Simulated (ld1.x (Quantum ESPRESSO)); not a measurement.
# Pm: generating and testing a PAW potential

Task: generate the file, and judge it by its errors in other configurations, its logarithmic derivatives, its ghosts and its cutoff.

Method: ld1.x (Quantum ESPRESSO) 7.5, PBEsol, scalar-relativistic.

### Step 1. Settings

Typed settings, in words:

| Property | Result |
| --- | --- |
| element | promethium (Pm, Z = 61) |
| type | PAW |
| frozen core | [Kr] 4d10 |
| valence charge | 15 |
| reference configuration | 4f5 5s2 5p6 5d0 6s1.75 6p0.25 |
| partial waves | 5s (bound): rcut 1.85, rcutus 2.25 bohr; 6s (bound): rcut 1.85, rcutus 2.25 bohr; 5p (bound): rcut 2.35, rcutus 3.05 bohr; 6p (bound): rcut 2.35, rcutus 3.05 bohr; 5d (bound, empty): rcut 2.20, rcutus 3.00 bohr; 5d channel at 2.95 Ry: rcut 2.20, rcutus 3.00 bohr; 4f (bound): rcut 0.85, rcutus 1.10 bohr; 4f channel at 1.05 Ry: rcut 0.85, rcutus 1.10 bohr |
| local potential | all-electron potential smoothed inside 1.80 bohr (lloc = -1) |
| core correction | Bessel-smoothed model core inside 0.50 bohr |
| augmentation charge | GAUSS, radius 0.75 bohr |

An earlier all-electron run gives the scale for the radii.

All-electron outer shells of the reference configuration (PBEsol, scalar-relativistic, ld1.x):

```tsv
shell	level (eV)	outermost node (bohr)	outermost maximum (bohr)
4p	-236.73	0.31	0.58
4d	-122.97	0.29	0.60
5s	-42.23	0.70	1.29
5p	-23.01	0.75	1.46
6s	-3.74	1.73	3.72
4f	-2.51	–	0.64
5d	-2.06	0.86	2.20
6p	-1.36	2.09	4.96
```

### Step 2. The generation run

The input, Pm.in:

```
 &input
   title='Pm', zed=61., rel=1, dft='PBESOL', iswitch=3,
   config='[Xe] 4f5 5d0 6s1.75 6p0.25',
   nld=4, rlderiv=3.30, eminld=-5.0, emaxld=5.0, deld=0.02
 /
 &inputp
   pseudotype=3, lpaw=.true., tm=.true., lloc=-1, rcloc=1.80,
   nlcc=.true., new_core_ps=.true., rcore=0.50,
   which_augfun='GAUSS', rmatch_augfun=0.75,
   file_pseudopw='Pm.UPF', file_wfcaegen='ae.wfc', file_wfcncgen='nc.wfc', file_beta='beta', file_chi='chi', file_wfcusgen='us.wfc'
 /
8
5S  1  0   2.00   0.00  1.85  2.25  0.0
6S  2  0   1.75   0.00  1.85  2.25  0.0
5P  2  1   6.00   0.00  2.35  3.05  0.0
6P  3  1   0.25   0.00  2.35  3.05  0.0
5D  3  2   0.00   0.00  2.20  3.00  0.0
5D  3  2   0.00   2.95  2.20  3.00  0.0
4F  4  3   5.00   0.00  0.85  1.10  0.0
4F  4  3   0.00   1.05  0.85  1.10  0.0
 &test
   configts(1)='4f5 5s2 5p6 5d0 6s1.75 6p0.25'
 /
```

Command:

```sh
ld1.x < Pm.in > Pm.out
```

The output, Pm.out (without the banner and most projector matrices):

```text
     Program LD1 v.7.5
     --------------------------- All-electron run ----------------------------

     Pm
     scalar relativistic calculation

     atomic number is 61.00
     dft =PBESOL   lsd =0 sic =0 latt =0  beta=0.20 tr2=1.0E-14
     Exchange-correlation= PBESOL
                           (   1   4  10   8   0   0   0)
     mesh =1259 r(mesh) = 100.89962 a.u. xmin = -7.00 dx = 0.01250
     1 Ry =  13.60569312 eV, c = 137.03599908

     n l     nl                  e(Ry)          e(Ha)          e(eV)
     1 0     1S 1( 2.00)     -3307.8216     -1653.9108    -45005.2051
     2 0     2S 1( 2.00)      -537.8512      -268.9256     -7317.8379
     2 1     2P 1( 6.00)      -480.3687      -240.1844     -6535.7497
     3 0     3S 1( 2.00)      -117.2885       -58.6443     -1595.7916
     3 1     3P 1( 6.00)       -99.2422       -49.6211     -1350.2585
     4 0     4S 1( 2.00)       -23.3218       -11.6609      -317.3093
     4 1     4P 1( 6.00)       -17.3995        -8.6997      -236.7322
     3 2     3D 1(10.00)       -74.4990       -37.2495     -1013.6102
     5 0     5S 1( 2.00)        -3.1040        -1.5520       -42.2319
     5 1     5P 1( 6.00)        -1.6913        -0.8457       -23.0116
     4 2     4D 1(10.00)        -9.0379        -4.5190      -122.9672
     4 3     4F 1( 5.00)        -0.1843        -0.0922        -2.5077
     5 2     5D 1( 0.00)        -0.1517        -0.0759        -2.0642
     6 0     6S 1( 1.75)        -0.2752        -0.1376        -3.7439
     6 1     6P 1( 0.25)        -0.1002        -0.0501        -1.3628

     final scf error:  1.7E-15 reached in  29 iterations

     Etot =  -20033.899370 Ry,  -10016.949685 Ha, -272575.086884 eV

     Ekin =   21367.976878 Ry,   10683.988439 Ha,  290726.136058 eV
     Encl =  -48720.138194 Ry,  -24360.069097 Ha, -662871.249176 eV
     Eh   =    7768.264516 Ry,    3884.132258 Ha,  105692.623097 eV
     Exc  =    -450.002569 Ry,    -225.001285 Ha,   -6122.596862 eV

     normalization and overlap integrals

     s(1S/1S) =  1.000000  <r> =   0.0232  <r2> =    0.0007  r(max) =   0.0148
     s(2S/2S) =  1.000000  <r> =   0.0990  <r2> =    0.0116  r(max) =   0.0843
     s(2P/2P) =  1.000000  <r> =   0.0871  <r2> =    0.0093  r(max) =   0.0673
     s(3S/3S) =  1.000000  <r> =   0.2606  <r2> =    0.0776  r(max) =   0.2379
     s(3P/3P) =  1.000000  <r> =   0.2589  <r2> =    0.0777  r(max) =   0.2350
     s(4S/4S) =  1.000000  <r> =   0.5930  <r2> =    0.3969  r(max) =   0.5497
     s(4P/4P) =  1.000000  <r> =   0.6280  <r2> =    0.4485  r(max) =   0.5779
     s(3D/3D) =  1.000000  <r> =   0.2363  <r2> =    0.0657  r(max) =   0.1924
     s(5S/5S) =  1.000000  <r> =   1.4398  <r2> =    2.3333  r(max) =   1.2861
     s(5P/5P) =  1.000000  <r> =   1.6929  <r2> =    3.2608  r(max) =   1.4574
     s(4D/4D) =  1.000000  <r> =   0.6885  <r2> =    0.5503  r(max) =   0.6000
     s(4F/4F) =  1.000000  <r> =   1.0656  <r2> =    1.6131  r(max) =   0.6387
     s(5D/5D) =  1.000000  <r> =   3.2608  <r2> =   13.2635  r(max) =   2.2015
     s(6S/6S) =  1.000000  <r> =   4.3378  <r2> =   21.3469  r(max) =   3.7215
     s(6P/6P) =  1.000000  <r> =   5.9874  <r2> =   41.1896  r(max) =   4.9611

     ------------------------ End of All-electron run ------------------------

     --------------------- Generating PAW atomic setup --------------------

      Generating local potential from pseudized AE potential:
      Matching radius rcloc =   1.8000

      Local pseudo, rcloc= 1.802 Estimated cut-off energy=     7.67 Ry

      Computing core charge for nlcc:

       r > 0.50 : true rho core
      Core charge pseudized with two Bessel functions
      Integrated core pseudo-charge :  21.45
      Wfc-us  5S rcutus= 2.257  Estimated cut-off energy=    10.76 Ry
      Wfc-us  6S rcutus= 2.257  Estimated cut-off energy=    21.52 Ry
      Wfc-us  5P rcutus= 3.047  Estimated cut-off energy=     9.40 Ry
      Wfc-us  6P rcutus= 3.047  Estimated cut-off energy=    17.62 Ry
      Wfc-us  5D rcutus= 2.972  Estimated cut-off energy=    12.84 Ry
      Wfc-us  5D rcutus= 2.972  Estimated cut-off energy=    12.41 Ry
      Wfc-us  4F rcutus= 1.093  Estimated cut-off energy=   130.69 Ry
      Wfc-us  4F rcutus= 1.093  Estimated cut-off energy=   138.44 Ry

     Required augmentation: GAUSS   radius:    0.750000
     Message from routine us2paw:
     GAUSS augmentation functions are ususally harder than BESSEL; use BESSEL instead unless you have discontinuity in local potential

     Estimated PAW energy = -561.630455 Ryd

     The PAW screened D coefficients
     8.31397     3.64427     0.00000     0.00000     0.00000     0.00000
     0.00000     0.00000
     3.64427     1.52674     0.00000     0.00000     0.00000     0.00000
     0.00000     0.00000
     0.00000     0.00000    -0.16110     1.04297     0.00000     0.00000
     0.00000     0.00000
     0.00000     0.00000     1.04297     0.87480     0.00000     0.00000
     0.00000     0.00000
     0.00000     0.00000     0.00000     0.00000     0.09495     0.08786
     0.00000     0.00000
     0.00000     0.00000     0.00000     0.00000     0.08786     0.44150
     0.00000     0.00000
     0.00000     0.00000     0.00000     0.00000     0.00000     0.00000
    -5.88667    -3.55419
     0.00000     0.00000     0.00000     0.00000     0.00000     0.00000
    -3.55419    -2.14601

     The PAW descreened D coefficients (US)
    -3.97657    -2.39312     0.00000     0.00000     0.00000     0.00000
     0.00000     0.00000
    -2.39312    -1.29066     0.00000     0.00000     0.00000     0.00000
     0.00000     0.00000
     0.00000     0.00000     8.54431    -3.35624     0.00000     0.00000
     0.00000     0.00000
     0.00000     0.00000    -3.35624    -4.50333     0.00000     0.00000
     0.00000     0.00000
     0.00000     0.00000     0.00000     0.00000     1.34543     3.10559
     0.00000     0.00000
     0.00000     0.00000     0.00000     0.00000     3.10559     3.22105
     0.00000     0.00000
     0.00000     0.00000     0.00000     0.00000     0.00000     0.00000
     0.27974     0.56824
     0.00000     0.00000     0.00000     0.00000     0.00000     0.00000
     0.56824     0.65227

     ------------------- End of pseudopotential generation -------------------

     [... the all-electron block is printed once more ...]


     Computing logarithmic derivative in   3.30487
     Computing logarithmic derivative in   3.30487
     Computing the partial wave expansion
     R is outside the sphere for l=    0 j= 0.00
     R is outside the sphere for l=    0 j= 0.00
     R is outside the sphere for l=    1 j= 0.00
     R is outside the sphere for l=    1 j= 0.00
     R is outside the sphere for l=    2 j= 0.00
     R is outside the sphere for l=    2 j= 0.00
     R is outside the sphere for l=    3 j= 0.00
     R is outside the sphere for l=    3 j= 0.00

     ---------------------- Testing the pseudopotential ----------------------

     Pm
     scalar relativistic calculation

     atomic number is 61.00   valence charge is 15.00
     dft = SLA  PW   PSX  PSC   lsd =0 sic =0 latt =0  beta=0.20 tr2=1.0E-14
     mesh =1259 r(mesh) = 100.89962 xmin = -7.00 dx = 0.01250

     n l     nl             e AE (Ry)        e PS (Ry)    De AE-PS (Ry)
     4 3     4F   1( 5.00)       -0.18432       -0.18439        0.00007
     1 0     5S   1( 2.00)       -3.10399       -3.10404        0.00005
     2 1     5P   1( 6.00)       -1.69132       -1.69138        0.00006
     3 2     5D   1( 0.00)       -0.15171       -0.15174        0.00003
     2 0     6S   1( 1.75)       -0.27517       -0.27519        0.00002
     3 1     6P   1( 0.25)       -0.10017       -0.10018        0.00001

     eps = 6.0E-16  iter = 20

     Etot =  -20033.899370 Ry,  -10016.949685 Ha, -272575.086884 eV
     Etotps =  -561.630457 Ry,    -280.815228 Ha,   -7641.371641 eV

     Ekin =     266.485650 Ry,     133.242825 Ha,    3625.721976 eV
     Encl =    -501.346622 Ry,    -250.673311 Ha,   -6821.168285 eV
     Ehrt =     123.232964 Ry,      61.616482 Ha,    1676.669890 eV
     Ecxc =    -450.002449 Ry,    -225.001224 Ha,   -6122.595222 eV
     (Ecc =     -63.667956 Ry,     -31.833978 Ha,    -866.246667 eV)

     ---------------------- End of pseudopotential test ----------------------
```

Wall time 2.2 s (1 thread of Neoverse-V1, shared host). (Generation and the later configuration tests together.)

Partial waves on a coarse radial grid (AE all-electron, PS pseudo):

```
r (bohr)    6p AE    6p PS
   0.152   0.0595   0.0211
   0.305  -0.0090   0.0816
   0.458  -0.1043   0.1717
   0.610  -0.0737   0.2762
   0.762   0.0144   0.3793
   0.915   0.0997   0.4657
   1.068   0.1571   0.5219
   1.220   0.1829   0.5399
   1.372   0.1821   0.5186
   1.525   0.1610   0.4611
   1.678   0.1261   0.3763
   1.830   0.0830   0.2759
   1.982   0.0354   0.1709
   2.135  -0.0141   0.0707
   2.288  -0.0632  -0.0175
   2.440  -0.1101  -0.0899
   2.592  -0.1545  -0.1481
   2.745  -0.1962  -0.1950
   2.898  -0.2346  -0.2345
   3.050  -0.2693  -0.2693
   3.202  -0.3008  -0.3008
   3.355  -0.3293  -0.3293
   3.508  -0.3545  -0.3545
   3.660  -0.3765  -0.3765
   3.812  -0.3955  -0.3955
   3.965  -0.4118  -0.4118
```

### Step 3. Testing the new file in other configurations

The input, Pm.test.in:

```
 &input
   title='Pm', zed=61., rel=1, dft='PBESOL', iswitch=2,
   config='[Xe] 4f5 5d0 6s1.75 6p0.25'
 /
 &test
   file_pseudo='Pm.UPF', nconf=8,
   configts(1)='4f5 5s2 5p6 5d0 6s1.75 6p0.25',
   configts(2)='4f5 5s2 5p6 5d0 6s2 6p0',
   configts(3)='4f5 5s2 5p6 5d0 6s1 6p0',
   configts(4)='4f5 5s2 5p6 5d0 6s0 6p0',
   configts(5)='4f4 5s2 5p6 5d1 6s1 6p0',
   configts(6)='4f4 5s2 5p6 5d0 6s0 6p0',
   configts(7)='4f6 5s2 5p6 5d0 6s0 6p0',
   configts(8)='4f5 5s2 5p6 5d1 6s1 6p0'
 /
```

Command:

```sh
ld1.x < Pm.test.in > Pm.test.out
```

Pm.test.out, the pseudopotential blocks:

```text
     ---------------------- Testing the pseudopotential ----------------------

     Pm
     scalar relativistic calculation

     atomic number is 61.00   valence charge is 15.00
     dft =SLA  PW   PSX  PSC   lsd =0 sic =0 latt =0  beta=0.20 tr2=1.0E-14
     mesh =1259 r(mesh) = 100.89962 xmin = -7.00 dx = 0.01250

     n l     nl             e AE (Ry)        e PS (Ry)    De AE-PS (Ry)
     4 3     4F   1( 5.00)       -0.18432       -0.18439        0.00007
     1 0     5S   1( 2.00)       -3.10399       -3.10404        0.00005
     2 1     5P   1( 6.00)       -1.69132       -1.69138        0.00006
     3 2     5D   1( 0.00)       -0.15171       -0.15174        0.00003
     2 0     6S   1( 1.75)       -0.27517       -0.27519        0.00002
     3 1     6P   1( 0.25)       -0.10017       -0.10018        0.00001

     eps = 4.2E-17  iter = 20

     Etot =  -20033.899370 Ry,  -10016.949685 Ha, -272575.086884 eV
     Etotps =  -561.630457 Ry,    -280.815228 Ha,   -7641.371641 eV

     Ekin =     266.485650 Ry,     133.242825 Ha,    3625.721974 eV
     Encl =    -501.346622 Ry,    -250.673311 Ha,   -6821.168283 eV
     Ehrt =     123.232964 Ry,      61.616482 Ha,    1676.669890 eV
     Ecxc =    -450.002449 Ry,    -225.001224 Ha,   -6122.595222 eV
     (Ecc =     -63.667956 Ry,     -31.833978 Ha,    -866.246667 eV)

     ---------------------- End of pseudopotential test ----------------------

     ---------------------- Testing the pseudopotential ----------------------

     Pm
     [...]
     n l     nl             e AE (Ry)        e PS (Ry)    De AE-PS (Ry)
     4 3     4F   1( 5.00)       -0.16088       -0.15746       -0.00343
     1 0     5S   1( 2.00)       -3.07958       -3.07868       -0.00090
     2 1     5P   1( 6.00)       -1.66715       -1.66524       -0.00191
     3 2     5D   1( 0.00)       -0.13369       -0.13325       -0.00044
     2 0     6S   1( 2.00)       -0.26167       -0.26182        0.00015
     3 1     6P   1( 0.00)       -0.08849       -0.08883        0.00034

     eps = 8.0E-15  iter = 22

     Etot =  -20033.942866 Ry,  -10016.971433 Ha, -272575.678672 eV
     Etotps =  -561.673945 Ry,    -280.836973 Ha,   -7641.963333 eV
     dEtot_ae =      -0.043496 Ry
     dEtot_ps =      -0.043489 Ry,   Delta E=      -0.000007 Ry

     [...]
     ---------------------- End of pseudopotential test ----------------------

     ---------------------- Testing the pseudopotential ----------------------

     Pm
     [...]
     n l     nl             e AE (Ry)        e PS (Ry)    De AE-PS (Ry)
     4 3     4F   1( 5.00)       -0.60282       -0.59022       -0.01260  !
     1 0     5S   1( 2.00)       -3.52678       -3.52361       -0.00317
     2 1     5P   1( 6.00)       -2.11321       -2.10650       -0.00671  !
     3 2     5D   1( 0.00)       -0.53494       -0.53299       -0.00195
     2 0     6S   1( 1.00)       -0.61061       -0.61117        0.00056
     3 1     6P   1( 0.00)       -0.38535       -0.38792        0.00257

     eps = 6.3E-15  iter = 29

     Etot =  -20033.509903 Ry,  -10016.754951 Ha, -272569.787911 eV
     Etotps =  -561.240456 Ry,    -280.620228 Ha,   -7636.065416 eV
     dEtot_ae =       0.389467 Ry
     dEtot_ps =       0.390000 Ry,   Delta E=      -0.000533 Ry

     [...]
     ---------------------- End of pseudopotential test ----------------------
```

5 tests gave no usable energy difference (4f5 5s2 5p6 5d0 6s0 6p0; 4f4 5s2 5p6 5d1 6s1 6p0; 4f4 5s2 5p6 5d0 6s0 6p0; 4f6 5s2 5p6 5d0 6s0 6p0; others); the test run stopped with "negative rho".

The tests as a table, with energies relative to 4f5 5s2 5p6 5d0 6s1.75 6p0.25.

| valence configuration | charge | ΔE all-electron (eV) | error AE − PS (meV) |
| --- | --- | --- | --- |
| 4f5 5s2 5p6 5d0 6s2 6p0 | 0 | -0.592 | -0.1 |
| 4f5 5s2 5p6 5d0 6s1 6p0 | +1 | 5.299 | -7.3 |

### Step 4. Scattering by logarithmic derivatives

Taken from the files of the generation run. The phase is arctan(r·u′/u) with u = r·R, unwrapped, with energies in Ry. A pole is an energy at which the radial function vanishes at the test radius. The pseudo phase is shifted by a multiple of π to meet the all-electron one at the reference energy. Levels narrower than the energy grid can be missing from the poles. Left out: p, where the overlap operator is not positive , so their phases aren't trusted. The last column is the largest difference on the grid between −1 and +1 Ry.

| channel | radius (bohr) | reference (Ry) | poles AE | poles PS | window around the reference with phases within 0.05 rad (Ry) | largest difference near zero (rad) |
| --- | --- | --- | --- | --- | --- | --- |
| s | 3.31 | -0.28 | -3.08, 1.72 | -3.08, 1.72, 3.87 | below 3.4 | 0.000 |
| d | 3.31 | -0.15 | 0.42, 4.69 | 0.41, 4.55 | the whole range | 0.004 |
| f | 3.31 | -0.18 | -0.15, 2.75 | -0.15, 2.75 | the whole range | 0.000 |

Phases (rad) along the scan:

```
E (Ry)    d AE    d PS    f AE    f PS
 -5.00   1.433   1.433   1.442   1.442
 -4.48   1.425   1.425   1.435   1.435
 -3.96   1.415   1.415   1.428   1.428
 -3.44   1.403   1.403   1.419   1.419
 -2.92   1.388   1.387   1.407   1.407
 -2.40   1.367   1.366   1.393   1.393
 -1.88   1.335   1.335   1.375   1.375
 -1.36   1.282   1.281   1.350   1.350
 -0.84   1.157   1.155   1.308   1.308
 -0.32   0.368   0.366   1.159   1.159
  0.20  -1.442  -1.443  -1.914  -1.914
  0.72  -1.675  -1.678  -2.176  -2.176
  1.24  -1.823  -1.829  -3.291  -3.291
  1.76  -2.104  -2.117  -4.368  -4.368
  2.28  -3.336  -3.359  -4.612  -4.612
  2.80  -4.322  -4.323  -4.722  -4.721
  3.32  -4.539  -4.540  -4.806  -4.805
  3.84  -4.630  -4.634  -4.912  -4.911
  4.36  -4.685  -4.694  -5.172  -5.165
  4.88  -4.727  -4.745  -6.672  -6.629
```

### Step 5. Plane-wave convergence, by spherical Bessel functions

A separate test, outside the generator: the pseudo-atom's Hamiltonian at the reference potential is diagonalised in spherical Bessel functions j_l(qr) that vanish at 20 bohr, with q² up to the cutoff.

No cutoffs are read. The overlap operator is not positive in p (lowest eigenvalue -0.402), so the test is not defined there. The ghost test is not conclusive.

### Step 6. What came out

| quantity | value |
| --- | --- |
| cutoffs | not determined |
| bound ghosts | not determined |
| largest test error (AE − PS) | -7.3 meV, for 4f5 5s2 5p6 5d0 6s1 6p0 (5 tests unsolved) |
| largest phase difference near zero energy, channels read | 0.004 rad |
| lowest eigenvalue of the overlap (Bessel basis) | -0.402 (p) |

The overlap operator is not positive definite in p, so a plane-wave run would break down once the basis is large enough. The worst unpolarised test, 4f5 5s2 5p6 5d0 6s1 6p0, is off by 7.3 meV on 5.3 eV; by total energies transferability rates as good where solved. The test run broke off, so later configurations gave nothing; the verdict rests on few tests. No cutoffs are read. Ghosts could not be judged. Near zero energy the phases of the channels with partial waves that could be evaluated agree within 0.004 rad. All of this concerns the isolated atom, not yet a solid.
